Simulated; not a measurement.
# Ba2PCl: the cost of one run

Program: an electronic-structure code. Level of theory: DFT r²SCAN, frozen-core PAW, scalar-relativistic unless said. These are calculated values, not measurements.

## (1) The system as given

The structure is trigonal, space group R-3m (No. 166). Conventional cell: a = 4.631 Å, b = 4.631 Å, c = 22.710 Å, α = 90.00°, β = 90.00°, γ = 120.00°. Around Ba (site symmetry 3m) lie 3 P at 3.21 Å and 3 Cl at 3.34 Å. P (site symmetry -3m) has 6 Ba at 3.21 Å as nearest neighbours. Cl (site symmetry -3m) has 6 Ba at 3.34 Å as nearest neighbours.

Coordinates:

```cif
data_structure
_symmetry_space_group_name_H-M 'R-3m:H'
_symmetry_Int_Tables_number 166
_cell_length_a 4.6310
_cell_length_b 4.6310
_cell_length_c 22.7100
_cell_angle_alpha 90.000
_cell_angle_beta 90.000
_cell_angle_gamma 120.000
_cell_volume 421.79
loop_
_atom_site_label
_atom_site_type_symbol
_atom_site_symmetry_multiplicity
_atom_site_Wyckoff_symbol
_atom_site_fract_x
_atom_site_fract_y
_atom_site_fract_z
_atom_site_occupancy
Ba1 Ba 6 c 0.33333 0.66667 0.91167 1
P1 P 3 b 0.66667 0.33333 0.83333 1
Cl1 Cl 3 a 0.00000 0.00000 0.00000 1
```

Cartesian axes are those of the input's lattice vectors. The structure goes back to a database entry.

## (2) Cell and atoms relaxed, PAW

Contents of input.yaml:

```yaml
crystal:
  lattice:
    - [2.31549999999, 1.33685454831, 7.57]
    - [-2.31549999999, 1.33685454831, 7.57]
    - [0.0, -2.67370909661, 7.57]
  atoms:
    - { symbol: Ba, position: [0.245, 0.245, 0.245] }
    - { symbol: Ba, position: [0.755, 0.755, 0.755] }
    - { symbol: P, position: [0.5, 0.5, 0.5] }
    - { symbol: Cl, position: [0.0, 0.0, 0.0] }
kpoints:
  mp_grid: { grid: [8, 8, 8] }
scf:
  occupations: { method: fermi_dirac, width: 0.1 }
hamiltonian:
  xc: r2scan
  pseudopotentials: { kind: paw }
relax:
  f_tol: 0.002
  max_steps: 80
  cell: {}
output:
  forces: true
  stress: true
  write_density: true
  write_potential: true
  elf: true
  volumetric_format: npy
```

The run is started by

```console
> dft run input.yaml --threads 1 --pin off --max-ram 3072MiB --backend cpu --events-out ev --progress --plain --runs-dir out
```

Q: Estimate wall time and peak memory on 1 thread of Intel Xeon 6975P-C (Granite Rapids), shared host.

About 89 s, with a peak of 0.92 GiB.
